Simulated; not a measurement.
# LaRu2: the cost of one run

Program: an electronic-structure code. Level of theory: DFT PBE, scalar-relativistic, plane waves, PAW. These are calculated values, not measurements.

1 further run of the same task is left out (it didn't finish).

### Step 1. The starting structure

It takes space group Fm-3m (No. 225, cubic). Conventional cell: a = 6.258 Å, b = 6.258 Å, c = 6.258 Å, α = 90.00°, β = 90.00°, γ = 90.00°. La (site symmetry m-3m) has 8 Ru at 2.71 Å as nearest neighbours. Ru (site symmetry -43m) is surrounded by 4 La at 2.71 Å.

Coordinates:

```cif
data_structure
_symmetry_space_group_name_H-M 'Fm-3m'
_symmetry_Int_Tables_number 225
_cell_length_a 6.2578
_cell_length_b 6.2578
_cell_length_c 6.2578
_cell_angle_alpha 90.000
_cell_angle_beta 90.000
_cell_angle_gamma 90.000
_cell_volume 245.05
loop_
_atom_site_label
_atom_site_type_symbol
_atom_site_symmetry_multiplicity
_atom_site_Wyckoff_symbol
_atom_site_fract_x
_atom_site_fract_y
_atom_site_fract_z
_atom_site_occupancy
La1 La 4 a 0.00000 0.00000 0.00000 1
Ru1 Ru 8 c 0.25000 0.25000 0.75000 1
```

Recipe of the guess: species swapped into a database cell of BaCl2 (Fm-3m, No. 225), with La on the Ba sites and Ru on the Cl sites. Its size is a rough estimate.

### Step 2. A first look at the guess

Input file input.yaml:

```yaml
crystal:
  lattice:
    - [0.0, 3.12889237, 3.12889237]
    - [3.12889237, 0.0, 3.12889237]
    - [3.12889237, 3.12889237, 0.0]
  atoms:
    - { symbol: La, position: [0.0, 0.0, 0.0] }
    - { symbol: Ru, position: [0.75, 0.75, 0.75] }
    - { symbol: Ru, position: [0.25, 0.25, 0.25] }
basis:
  ecutwfc: 420
kpoints:
  mp_grid: { grid: [6, 6, 6] }
hamiltonian:
  xc: pbe
scf:
  occupations: { method: gaussian, width: 0.1 }
  lower_state_search: "off"
output:
  forces: true
  stress: true
  eigenvalues: true
```

Started as:

```console
$ dft run input.yaml --threads 1 --pin off --max-ram 2560MiB --backend cpu --events-out ev --progress --plain --runs-dir out
```

Q: Estimate wall time and peak memory on 1 thread of Arm Neoverse V2, shared host.

About 1.5 s, with a peak of 0.33 GiB.
